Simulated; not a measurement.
Run this with the program, Python API and show what comes out.

`c2h5albf.xyz`
```text
10

B    -1.42330   -0.60080   -0.37420
C    -0.02120   -0.22610    0.09810
C     0.64500   -1.09250    0.82370
Al    0.84660    1.52870   -0.40910
F    -0.17190    2.67570   -1.41850
H    -2.07710    0.23740   -1.03980
H    -1.95020   -1.58430   -0.10030
H     1.72270   -0.84290    1.16460
H     0.25960   -2.03710    1.16380
H     2.25280    1.89080    0.09450
```

`ip_c2h5albf.py`
```python
# -*- coding: utf-8 -*-
import dft as az


def energy(molecule, charge=0, unpaired=0):
    calc = (
        molecule.calculation()
        .basis(gaussian="def2-SVPD")
        .functional("pbe0")
    )
    if charge:
        calc = calc.charge(charge)
    if unpaired:
        calc = calc.spin("collinear", total=unpaired)
    report = calc.run(threads=1).report
    if report["published_state_doubts"]:
        print("  doubts:", report["published_state_doubts"])
    return report["free_energy_ev"]

molecule = az.Crystal.molecule_from_extxyz("c2h5albf.xyz")

parent = energy(molecule, 0, 0)
cation = energy(molecule, 1, 1)
print(f"E(N)   = {parent:.5f} eV")
print(f"E(N-1) = {cation:.5f} eV  (1 unpaired)")
print(f"vertical ionisation energy {cation - parent:.3f} eV")
anion = energy(molecule, -1, 1)
print(f"E(N+1) = {anion:.5f} eV  (1 unpaired)")
print(f"vertical electron affinity {parent - anion:.3f} eV" + ("" if anion < parent else " (unbound in this basis)"))
print(f"fundamental gap IP - EA = {cation + anion - 2 * parent:.3f} eV")
```

```console
$ python ip_c2h5albf.py
E(N)   = -12130.23781 eV
E(N-1) = -12120.24002 eV  (1 unpaired)
vertical ionisation energy 9.998 eV
E(N+1) = -12130.94513 eV  (1 unpaired)
vertical electron affinity 0.707 eV
fundamental gap IP - EA = 9.290 eV
```

At this unrelaxed geometry removing an electron costs 10.00 eV and adding one releases 0.71 eV.

Caveats:
- Total energies depend on the basis set; only differences at equal settings carry meaning.
- The geometry is a force-field or estimated start, not a minimum of this method, and the basis set is short of its limit. All parts are taken at fixed geometry, without zero-point energy. At an unrelaxed start these energies can be a whole eV from those at the minimum, and a small affinity can change sign.
- It ran for 23 s on 1 thread of Intel(R) Xeon(R) Processor @ 2.30GHz (shared host), peak memory 0.48 GiB.
